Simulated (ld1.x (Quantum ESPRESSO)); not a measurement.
# Au: an RRKJ potential and its near relatives

Aim: generate and test one potential in full, then change a few of its settings and see what happens to hardness, ghosts and transferability.

Program: ld1.x (Quantum ESPRESSO) 7.5. Reference atom: LDA (PZ), scalar-relativistic, spherical and spin-unpolarised. All values are calculated.

### Step 1. Settings

Typed settings, in words:

- element: gold (Au, Z = 79)
- type: norm-conserving RRKJ (Kleinman–Bylander form)
- frozen core: [Kr] 4d10 4f14
- valence charge: 19
- reference configuration: 5s2 5p6 5d9 6s2 6p0
- partial waves: 5s (bound): rc 1.55 bohr; 5d (bound): rc 1.70 bohr; 5p (bound): rc 0.95 bohr
- occupied shells without a wave: 6s
- local potential: the p channel
- core correction: a·sin(br)/r model core, default radius (core density twice the valence density)

The outer shells as boxes (Hund's rule for the drawing; the calculation is spin-unpolarised):

```
[Kr] core
4d [↑↓][↑↓][↑↓][↑↓][↑↓]
4f [↑↓][↑↓][↑↓][↑↓][↑↓][↑↓][↑↓]
5s [↑↓]
5p [↑↓][↑↓][↑↓]
5d [↑↓][↑↓][↑↓][↑↓][↑ ]
6s [↑↓]
6p [  ][  ][  ]
```

An earlier all-electron run gives the scale for the radii.

All-electron outer shells of the reference configuration (LDA (PZ), scalar-relativistic, ld1.x):

```csv
shell,level (eV),outermost node (bohr),outermost maximum (bohr)
4d,-328.87,0.20,0.41
5s,-111.65,0.48,0.84
4f,-84.58,–,0.37
5p,-62.77,0.52,0.94
5d,-9.16,0.56,1.20
6s,-6.96,1.11,2.27
6p,-1.25,1.31,3.30
```

### Step 2. Generation of the first potential

Contents of Au.in:

```
 &input
   title='Au', zed=79., rel=1, dft='PZ', iswitch=3,
   config='[Xe] 4f14 5d9 6s2 6p0',
   nld=3, rlderiv=1.85, eminld=-10.0, emaxld=5.0, deld=0.04
 /
 &inputp
   pseudotype=2, tm=.false., rho0=0.001, lloc=1,
   nlcc=.true.,
   file_pseudopw='Au.UPF', file_wfcaegen='ae.wfc', file_wfcncgen='nc.wfc', file_beta='beta', file_chi='chi'
 /
3
5S  1  0   2.00   0.00  1.55  1.55  0.0
5D  3  2   9.00   0.00  1.70  1.70  0.0
5P  2  1   6.00   0.00  0.95  0.95  0.0
 &test
   configts(1)='5s2 5p6 5d9 6s2 6p0'
 /
```

On the command line:

```console
$ ld1.x < Au.in > Au.out
```

What the program wrote to Au.out (without the banner and most projector matrices):

```text
     Program LD1 v.7.5
     --------------------------- All-electron run ----------------------------

     Au
     scalar relativistic calculation

     atomic number is 79.00
     dft =PZ   lsd =0 sic =0 latt =0  beta=0.20 tr2=1.0E-14
     Exchange-correlation= PZ
                           (   1   1   0   0   0   0   0)
     mesh =1279 r(mesh) = 100.03820 a.u. xmin = -7.00 dx = 0.01250
     1 Ry =  13.60569312 eV, c = 137.03599908

     n l     nl                  e(Ry)          e(Ha)          e(eV)
     1 0     1S 1( 2.00)     -5933.2947     -2966.6474    -80726.5871
     2 0     2S 1( 2.00)     -1047.1410      -523.5705    -14247.0793
     2 1     2P 1( 6.00)      -905.5370      -452.7685    -12320.4583
     3 0     3S 1( 2.00)      -247.2964      -123.6482     -3364.6385
     3 1     3P 1( 6.00)      -206.2354      -103.1177     -2805.9757
     4 0     4S 1( 2.00)       -53.7996       -26.8998      -731.9805
     4 1     4P 1( 6.00)       -40.3331       -20.1665      -548.7592
     3 2     3D 1(10.00)      -162.3304       -81.1652     -2208.6171
     5 0     5S 1( 2.00)        -8.2061        -4.1030      -111.6497
     5 1     5P 1( 6.00)        -4.6136        -2.3068       -62.7715
     4 2     4D 1(10.00)       -24.1718       -12.0859      -328.8739
     4 3     4F 1(14.00)        -6.2165        -3.1082       -84.5797
     5 2     5D 1( 9.00)        -0.6731        -0.3366        -9.1581
     6 0     6S 1( 2.00)        -0.5117        -0.2559        -6.9625
     6 1     6P 1( 0.00)        -0.0916        -0.0458        -1.2456

     final scf error:  4.5E-15 reached in  34 iterations

     Etot =  -38002.622902 Ry,  -19001.311451 Ha, -517052.025067 eV

     Ekin =   42521.100362 Ry,   21260.550181 Ha,  578529.042771 eV
     Encl =  -94574.511498 Ry,  -47287.255749 Ha,-1286751.780699 eV
     Eh   =   14754.086942 Ry,    7377.043471 Ha,  200739.579239 eV
     Exc  =    -703.298707 Ry,    -351.649353 Ha,   -9568.866378 eV

     normalization and overlap integrals

     s(1S/1S) =  1.000000  <r> =   0.0169  <r2> =    0.0004  r(max) =   0.0104
     s(2S/2S) =  1.000000  <r> =   0.0712  <r2> =    0.0060  r(max) =   0.0604
     s(2P/2P) =  1.000000  <r> =   0.0643  <r2> =    0.0050  r(max) =   0.0501
     s(3S/3S) =  1.000000  <r> =   0.1840  <r2> =    0.0387  r(max) =   0.1704
     s(3P/3P) =  1.000000  <r> =   0.1852  <r2> =    0.0398  r(max) =   0.1683
     s(4S/4S) =  1.000000  <r> =   0.4073  <r2> =    0.1872  r(max) =   0.3841
     s(4P/4P) =  1.000000  <r> =   0.4339  <r2> =    0.2140  r(max) =   0.4038
     s(3D/3D) =  1.000000  <r> =   0.1677  <r2> =    0.0329  r(max) =   0.1378
     s(5S/5S) =  1.000000  <r> =   0.9244  <r2> =    0.9590  r(max) =   0.8441
     s(5P/5P) =  1.000000  <r> =   1.0680  <r2> =    1.2911  r(max) =   0.9446
     s(4D/4D) =  1.000000  <r> =   0.4586  <r2> =    0.2431  r(max) =   0.4088
     s(4F/4F) =  1.000000  <r> =   0.4985  <r2> =    0.3013  r(max) =   0.3746
     s(5D/5D) =  1.000000  <r> =   1.5660  <r2> =    2.9400  r(max) =   1.1979
     s(6S/6S) =  1.000000  <r> =   2.7406  <r2> =    8.6204  r(max) =   2.2661
     s(6P/6P) =  1.000000  <r> =   4.3823  <r2> =   22.9763  r(max) =   3.2971

     ------------------------ End of All-electron run ------------------------

     --------------------- Generating NC pseudopotential ---------------------

      Generating local pot.: lloc=1, matching radius rcloc =   0.9500

      Computing core charge for nlcc:

       r > 0.74 : true rho core
       r < 0.74 : rho core = a sin(br)/r    a=  54.61  b=   3.64

      Integrated core pseudo-charge :  16.53

      Wfc   5S  rcut= 1.538  Estimated cut-off energy=       23.78 Ry
      Using 4 Bessel functions for this wfc, rho(0) = 0.001
      This function has    0 nodes for 0 < r <    1.538

      Wfc   5D  rcut= 1.700  Estimated cut-off energy=       80.99 Ry
      This function has    0 nodes for 0 < r <    1.700

     ------------------- End of pseudopotential generation -------------------

     [... the all-electron block is printed once more ...]


     Computing logarithmic derivative in   1.84379
     Computing logarithmic derivative in   1.84379
     Computing the partial wave expansion
     R is outside the sphere for l=    0 j= 0.00
       no projector for channel:   1
     R is outside the sphere for l=    2 j= 0.00

     ---------------------- Testing the pseudopotential ----------------------

     Au
     scalar relativistic calculation

     atomic number is 79.00   valence charge is 19.00
     dft =PZ   lsd =0 sic =0 latt =0  beta=0.20 tr2=1.0E-14
     mesh =1279 r(mesh) = 100.03820 xmin = -7.00 dx = 0.01250

     n l     nl             e AE (Ry)        e PS (Ry)    De AE-PS (Ry)
     1 0     5S   1( 2.00)       -8.20610       -8.20609       -0.00000
     2 1     5P   1( 6.00)       -4.61362       -4.61370        0.00008
     3 2     5D   1( 9.00)       -0.67311       -0.67311        0.00000
     2 0     6S   1( 2.00)       -0.51174       -0.55417        0.04244  !
     3 1     6P   1( 0.00)       -0.09155       -0.09318        0.00162

     eps = 1.0E-15  iter = 19

     Etot =  -38002.622902 Ry,  -19001.311451 Ha, -517052.025067 eV
     Etotps =  -317.892259 Ry,    -158.946130 Ha,   -4325.144523 eV

     Ekin =      85.695897 Ry,      42.847949 Ha,    1165.952080 eV
     Encl =    -558.782703 Ry,    -279.391352 Ha,   -7602.625981 eV
     Ehrt =     230.126379 Ry,     115.063190 Ha,    3131.028895 eV
     Ecxc =     -74.244517 Ry,     -37.122258 Ha,   -1010.148112 eV
     (Ecc =     -41.927525 Ry,     -20.963763 Ha,    -570.453042 eV)
     Epseu=      -0.687316 Ry,      -0.343658 Ha,      -9.351405 eV

     ---------------------- End of pseudopotential test ----------------------
```

Wall time 2.2 s (1 thread, shared host). (Generation and the later configuration tests together.)

All-electron and pseudo partial waves u(r) = r·R(r), from the program's wave files:

| r (bohr) | 5d AE | 5d PS |
| --- | --- | --- |
| 0.085 | 0.2659 | 0.0016 |
| 0.170 | 0.1067 | 0.0122 |
| 0.255 | -0.2666 | 0.0394 |
| 0.340 | -0.4227 | 0.0880 |
| 0.425 | -0.3453 | 0.1592 |
| 0.510 | -0.1411 | 0.2506 |
| 0.595 | 0.1003 | 0.3566 |
| 0.680 | 0.3272 | 0.4695 |
| 0.765 | 0.5165 | 0.5804 |
| 0.850 | 0.6614 | 0.6812 |
| 0.935 | 0.7639 | 0.7650 |
| 1.020 | 0.8296 | 0.8273 |
| 1.105 | 0.8655 | 0.8664 |
| 1.190 | 0.8781 | 0.8831 |
| 1.275 | 0.8733 | 0.8803 |
| 1.360 | 0.8557 | 0.8621 |
| 1.445 | 0.8293 | 0.8334 |
| 1.530 | 0.7969 | 0.7986 |
| 1.615 | 0.7607 | 0.7610 |
| 1.700 | 0.7225 | 0.7225 |
| 1.785 | 0.6835 | 0.6835 |
| 1.870 | 0.6445 | 0.6445 |
| 1.955 | 0.6062 | 0.6062 |
| 2.040 | 0.5690 | 0.5690 |
| 2.125 | 0.5332 | 0.5332 |
| 2.210 | 0.4990 | 0.4990 |

### Step 3. Testing the new file in other configurations

Contents of Au.test.in:

```
 &input
   title='Au', zed=79., rel=1, dft='PZ', iswitch=2,
   config='[Xe] 4f14 5d9 6s2 6p0'
 /
 &test
   file_pseudo='Au.UPF', nconf=10,
   configts(1)='5s2 5p6 5d9 6s2 6p0',
   configts(2)='5s2 5p6 5d10 6s1 6p0',
   configts(3)='5s2 5p6 5d10 6s0 6p0',
   configts(4)='5s2 5p6 5d9 6s0 6p0',
   configts(5)='5s2 5p6 5d7 6s0 6p0',
   configts(6)='5s2 5p6 5d10 6s0 6p1',
   configts(7)='5s1 5p6 5d10 6s1 6p0',
   configts(8)='5s2 5p6 5d10 6s0.5 6p0',
   configts(9)='5s2 5p6 5d9 6s2 6p0', lsdts(9)=1,
   configts(10)='5s2 5p6 5d10 6s1 6p0', lsdts(10)=1
 /
```

On the command line:

```console
$ ld1.x < Au.test.in > Au.test.out
```

Au.test.out, the pseudopotential blocks:

```text
     ---------------------- Testing the pseudopotential ----------------------

     Au
     scalar relativistic calculation

     atomic number is 79.00   valence charge is 19.00
     dft =PZ   lsd =0 sic =0 latt =0  beta=0.20 tr2=1.0E-14
     mesh =1279 r(mesh) = 100.03820 xmin = -7.00 dx = 0.01250

     n l     nl             e AE (Ry)        e PS (Ry)    De AE-PS (Ry)
     1 0     5S   1( 2.00)       -8.20610       -8.20609       -0.00000
     2 1     5P   1( 6.00)       -4.61362       -4.61370        0.00008
     3 2     5D   1( 9.00)       -0.67311       -0.67311        0.00000
     2 0     6S   1( 2.00)       -0.51174       -0.55417        0.04244  !
     3 1     6P   1( 0.00)       -0.09155       -0.09318        0.00162

     eps = 9.3E-15  iter = 26

     Etot =  -38002.622901 Ry,  -19001.311451 Ha, -517052.025067 eV
     Etotps =  -317.892256 Ry,    -158.946128 Ha,   -4325.144485 eV

     Ekin =      85.695901 Ry,      42.847950 Ha,    1165.952129 eV
     Encl =    -558.782704 Ry,    -279.391352 Ha,   -7602.625996 eV
     Ehrt =     230.126380 Ry,     115.063190 Ha,    3131.028899 eV
     Ecxc =     -74.244517 Ry,     -37.122258 Ha,   -1010.148113 eV
     (Ecc =     -41.927525 Ry,     -20.963763 Ha,    -570.453042 eV)
     Epseu=      -0.687316 Ry,      -0.343658 Ha,      -9.351405 eV

     ---------------------- End of pseudopotential test ----------------------

     ---------------------- Testing the pseudopotential ----------------------

     Au
     [...]
     n l     nl             e AE (Ry)        e PS (Ry)    De AE-PS (Ry)
     1 0     5S   1( 2.00)       -7.99519       -8.01942        0.02423  !
     2 1     5P   1( 6.00)       -4.41443       -4.43521        0.02078  !
     3 2     5D   1(10.00)       -0.52309       -0.53849        0.01540  !
     2 0     6S   1( 1.00)       -0.44762       -0.49546        0.04784  !
     3 1     6P   1( 0.00)       -0.06516       -0.07268        0.00752  !

     eps = 9.9E-15  iter = 21

     Etot =  -38002.740594 Ry,  -19001.370297 Ha, -517053.626358 eV
     Etotps =  -317.972538 Ry,    -158.986269 Ha,   -4326.236773 eV
     dEtot_ae =      -0.117693 Ry
     dEtot_ps =      -0.080282 Ry,   Delta E=      -0.037411 Ry

     [...]
     ---------------------- End of pseudopotential test ----------------------

     ---------------------- Testing the pseudopotential ----------------------

     Au
     [...]
     n l     nl             e AE (Ry)        e PS (Ry)    De AE-PS (Ry)
     1 0     5S   1( 2.00)       -8.62498       -8.68830        0.06332  !
     2 1     5P   1( 6.00)       -5.04736       -5.10387        0.05651  !
     3 2     5D   1(10.00)       -1.14806       -1.19440        0.04634  !
     2 0     6S   1( 0.00)       -0.99979       -1.08696        0.08717  !
     3 1     6P   1( 0.00)       -0.50634       -0.55126        0.04492  !

     eps = 1.2E-15  iter = 22

     Etot =  -38002.022189 Ry,  -19001.011095 Ha, -517043.851962 eV
     Etotps =  -317.187016 Ry,    -158.593508 Ha,   -4315.549207 eV
     dEtot_ae =       0.600712 Ry
     dEtot_ps =       0.705240 Ry,   Delta E=      -0.104528 Ry

     [...]
     ---------------------- End of pseudopotential test ----------------------

     ---------------------- Testing the pseudopotential ----------------------

     Au
     [...]
     n l     nl             e AE (Ry)        e PS (Ry)    De AE-PS (Ry)
     1 0     5S   1( 2.00)       -9.58870       -9.66397        0.07528  !
     2 1     5P   1( 6.00)       -5.99844       -6.06653        0.06808  !
     3 2     5D   1( 9.00)       -2.03052       -2.08872        0.05820  !
     2 0     6S   1( 0.00)       -1.70315       -1.82275        0.11960  !
     3 1     6P   1( 0.00)       -1.08926       -1.15855        0.06929  !

     eps = 8.5E-15  iter = 20

     Etot =  -38000.441906 Ry,  -19000.220953 Ha, -517022.351110 eV
     Etotps =  -315.553901 Ry,    -157.776951 Ha,   -4293.329544 eV
     dEtot_ae =       2.180996 Ry
     dEtot_ps =       2.338355 Ry,   Delta E=      -0.157359 Ry

     [...]
     ---------------------- End of pseudopotential test ----------------------

     ---------------------- Testing the pseudopotential ----------------------

     Au
     [...]
     n l     nl             e AE (Ry)        e PS (Ry)    De AE-PS (Ry)
     1 0     5S   1( 2.00)      -11.82918      -11.91863        0.08945  !
     2 1     5P   1( 6.00)       -8.19548       -8.27752        0.08204  !
     3 2     5D   1( 7.00)       -4.06235       -4.13571        0.07336  !
     2 0     6S   1( 0.00)       -3.30844       -3.49950        0.19106  !
     3 1     6P   1( 0.00)       -2.48037       -2.59192        0.11155  !

     eps = 4.1E-15  iter = 21

     Etot =  -37994.402857 Ry,  -18997.201428 Ha, -516940.185657 eV
     Etotps =  -309.380335 Ry,    -154.690168 Ha,   -4209.333902 eV
     dEtot_ae =       8.220045 Ry
     dEtot_ps =       8.511921 Ry,   Delta E=      -0.291876 Ry

     [...]
     ---------------------- End of pseudopotential test ----------------------

     ---------------------- Testing the pseudopotential ----------------------

     Au
     [...]
     n l     nl             e AE (Ry)        e PS (Ry)    De AE-PS (Ry)
     1 0     5S   1( 2.00)       -8.15267       -8.18958        0.03691  !
     2 1     5P   1( 6.00)       -4.57337       -4.60431        0.03094  !
     3 2     5D   1(10.00)       -0.67520       -0.69712        0.02193  !
     2 0     6S   1( 0.00)       -0.56243       -0.61686        0.05443  !
     3 1     6P   1( 1.00)       -0.14804       -0.15148        0.00344

     eps = 2.2E-15  iter = 21

     Etot =  -38002.343813 Ry,  -19001.171907 Ha, -517048.227878 eV
     Etotps =  -317.529090 Ry,    -158.764545 Ha,   -4320.203354 eV
     dEtot_ae =       0.279088 Ry
     dEtot_ps =       0.363166 Ry,   Delta E=      -0.084078 Ry

     [...]
     ---------------------- End of pseudopotential test ----------------------

     ---------------------- Testing the pseudopotential ----------------------

     Au
     [...]
     n l     nl             e AE (Ry)        e PS (Ry)    De AE-PS (Ry)
     1 0     5S   1( 1.00)       -9.05146       -9.09958        0.04811  !
     2 1     5P   1( 6.00)       -5.42165       -5.45903        0.03739  !
     3 2     5D   1(10.00)       -1.39628       -1.42195        0.02566  !
     2 0     6S   1( 1.00)       -1.09449       -1.18051        0.08602  !
     3 1     6P   1( 0.00)       -0.56187       -0.59317        0.03129  !

     eps = 1.9E-15  iter = 19

     Etot =  -37994.238615 Ry,  -18997.119308 Ha, -516937.951044 eV
     Etotps =  -309.427204 Ry,    -154.713602 Ha,   -4209.971576 eV
     dEtot_ae =       8.384286 Ry
     dEtot_ps =       8.465053 Ry,   Delta E=      -0.080767 Ry

     [...]
     ---------------------- End of pseudopotential test ----------------------

     ---------------------- Testing the pseudopotential ----------------------

     Au
     [...]
     n l     nl             e AE (Ry)        e PS (Ry)    De AE-PS (Ry)
     1 0     5S   1( 2.00)       -8.29894       -8.34215        0.04321  !
     2 1     5P   1( 6.00)       -4.71984       -4.75811        0.03827  !
     3 2     5D   1(10.00)       -0.82550       -0.85614        0.03064  !
     2 0     6S   1( 0.50)       -0.71616       -0.78270        0.06654  !
     3 1     6P   1( 0.00)       -0.27471       -0.29932        0.02461  !

     eps = 5.7E-15  iter = 21

     Etot =  -38002.450479 Ry,  -19001.225240 Ha, -517049.679143 eV
     Etotps =  -317.653781 Ry,    -158.826890 Ha,   -4321.899859 eV
     dEtot_ae =       0.172422 Ry
     dEtot_ps =       0.238476 Ry,   Delta E=      -0.066053 Ry

     [...]
     ---------------------- End of pseudopotential test ----------------------

     ---------------------- Testing the pseudopotential ----------------------

     Au
     [...]
     n l     nl             e AE (Ry)        e PS (Ry)    De AE-PS (Ry)
     1 0     5S   1( 1.00)       -8.22167       -8.22224        0.00057
     2 1     5P   1( 3.00)       -4.63207       -4.63244        0.00037
     3 2     5D   1( 5.00)       -0.69170       -0.69134       -0.00036
     2 0     6S   1( 1.00)       -0.52028       -0.56231        0.04203  !
     3 1     6P   1( 0.00)       -0.09429       -0.09559        0.00130
     1 0     5S   2( 1.00)       -8.18890       -8.18820       -0.00070
     2 1     5P   2( 3.00)       -4.59349       -4.59317       -0.00032
     3 2     5D   2( 4.00)       -0.65312       -0.65345        0.00033
     2 0     6S   2( 1.00)       -0.50273       -0.54554        0.04282  !
     3 1     6P   2( 0.00)       -0.08878       -0.09070        0.00192

     eps = 8.1E-15  iter = 25

     Etot =  -38002.632538 Ry,  -19001.316269 Ha, -517052.156185 eV
     Etotps =  -317.901731 Ry,    -158.950866 Ha,   -4325.273397 eV
     dEtot_ae =      -0.009637 Ry
     dEtot_ps =      -0.009475 Ry,   Delta E=      -0.000162 Ry

     [...]
     ---------------------- End of pseudopotential test ----------------------

     ---------------------- Testing the pseudopotential ----------------------

     Au
     [...]
     n l     nl             e AE (Ry)        e PS (Ry)    De AE-PS (Ry)
     1 0     5S   1( 1.00)       -7.99395       -8.01961        0.02566  !
     2 1     5P   1( 3.00)       -4.41409       -4.43622        0.02212  !
     3 2     5D   1( 5.00)       -0.52987       -0.54545        0.01557  !
     2 0     6S   1( 1.00)       -0.46498       -0.50970        0.04472  !
     3 1     6P   1( 0.00)       -0.07670       -0.08156        0.00486
     1 0     5S   2( 1.00)       -7.99235       -8.01669        0.02435  !
     2 1     5P   2( 3.00)       -4.41079       -4.43169        0.02090  !
     3 2     5D   2( 5.00)       -0.51228       -0.52896        0.01668  !
     2 0     6S   2( 0.00)       -0.42529       -0.47848        0.05319  !
     3 1     6P   2( 0.00)       -0.04980       -0.06217        0.01237  !

     eps = 6.5E-15  iter = 19

     Etot =  -38002.750419 Ry,  -19001.375209 Ha, -517053.760025 eV
     Etotps =  -317.980325 Ry,    -158.990163 Ha,   -4326.342727 eV
     dEtot_ae =      -0.127517 Ry
     dEtot_ps =      -0.088069 Ry,   Delta E=      -0.039448 Ry

     [...]
     ---------------------- End of pseudopotential test ----------------------
```

Energies count from the reference configuration 5s2 5p6 5d9 6s2 6p0; the error is all-electron less pseudo. Spin-polarised rows fill open shells by Hund's rule and count from the unpolarised reference.

| valence configuration | charge | ΔE all-electron (eV) | error AE − PS (meV) |
| --- | --- | --- | --- |
| 5s2 5p6 5d10 6s1 6p0 | 0 | -1.601 | -509 |
| 5s2 5p6 5d10 6s0 6p0 | +1 | 8.173 | -1422 |
| 5s2 5p6 5d9 6s0 6p0 | +2 | 29.674 | -2141 |
| 5s2 5p6 5d7 6s0 6p0 | +4 | 111.839 | -3971 |
| 5s2 5p6 5d10 6s0 6p1 | 0 | 3.797 | -1144 |
| 5s1 5p6 5d10 6s1 6p0 | +1 | 114.074 | -1099 |
| 5s2 5p6 5d10 6s0.5 6p0 | +0.5 | 2.346 | -899 |
| 5s2 5p6 5d9 6s2 6p0 (spin-polarised) | 0 | -0.131 | -2.2 |
| 5s2 5p6 5d10 6s1 6p0 (spin-polarised) | 0 | -1.735 | -537 |

### Step 4. Logarithmic derivatives

Taken from the files of the generation run. The phase is arctan(r·u′/u) with u = r·R, unwrapped, with energies in Ry. A pole is an energy at which the radial function vanishes at the test radius. The pseudo phase is shifted by a multiple of π to meet the all-electron one at the reference energy. Levels narrower than the energy grid can be missing from the poles. The last column is the largest difference on the grid between −1 and +1 Ry.

| channel | radius (bohr) | reference (Ry) | poles AE | poles PS | window around the reference with phases within 0.05 rad (Ry) | largest difference near zero (rad) |
| --- | --- | --- | --- | --- | --- | --- |
| s | 1.84 | -8.21 | -7.99 | -7.99 | below -1.1 | 0.377 |
| p | 1.84 | -4.61 | -4.05 | -4.05 | below 2.2 | 0.010 |
| d | 1.84 | -0.67 | 1.09 | 1.09 | the whole range | 0.000 |

Phases (rad) along the scan:

| E (Ry) | s AE | s PS | p AE | p PS |
| --- | --- | --- | --- | --- |
| -10.00 | 1.337 | 1.337 | 1.371 | 1.371 |
| -9.52 | 1.310 | 1.309 | 1.362 | 1.362 |
| -9.04 | 1.248 | 1.248 | 1.353 | 1.353 |
| -8.56 | 0.890 | 0.888 | 1.342 | 1.341 |
| -8.08 | -1.515 | -1.515 | 1.328 | 1.327 |
| -7.60 | -1.676 | -1.677 | 1.310 | 1.310 |
| -7.12 | -1.724 | -1.724 | 1.286 | 1.285 |
| -6.64 | -1.751 | -1.752 | 1.250 | 1.249 |
| -6.16 | -1.771 | -1.772 | 1.188 | 1.188 |
| -5.68 | -1.790 | -1.791 | 1.052 | 1.051 |
| -5.20 | -1.807 | -1.809 | 0.492 | 0.490 |
| -4.72 | -1.826 | -1.828 | -1.140 | -1.141 |
| -4.24 | -1.847 | -1.850 | -1.515 | -1.515 |
| -3.76 | -1.870 | -1.874 | -1.628 | -1.629 |
| -3.28 | -1.897 | -1.904 | -1.687 | -1.688 |
| -2.80 | -1.931 | -1.940 | -1.727 | -1.728 |
| -2.32 | -1.973 | -1.986 | -1.759 | -1.760 |
| -1.84 | -2.027 | -2.049 | -1.789 | -1.790 |
| -1.36 | -2.101 | -2.137 | -1.819 | -1.821 |
| -0.88 | -2.205 | -2.269 | -1.851 | -1.853 |
| -0.40 | -2.363 | -2.483 | -1.887 | -1.890 |
| 0.08 | -2.612 | -2.840 | -1.930 | -1.935 |
| 0.56 | -2.992 | -3.346 | -1.984 | -1.992 |
| 1.04 | -3.458 | -3.818 | -2.056 | -2.069 |
| 1.52 | -3.850 | -4.125 | -2.156 | -2.177 |
| 2.00 | -4.109 | -4.309 | -2.304 | -2.342 |
| 2.48 | -4.273 | -4.427 | -2.535 | -2.603 |
| 2.96 | -4.382 | -4.508 | -2.893 | -3.005 |
| 3.44 | -4.458 | -4.568 | -3.354 | -3.486 |
| 3.92 | -4.514 | -4.614 | -3.768 | -3.874 |
| 4.40 | -4.557 | -4.653 | -4.049 | -4.124 |
| 4.88 | -4.591 | -4.686 | -4.226 | -4.281 |

(Continued in part 2 of 2.)
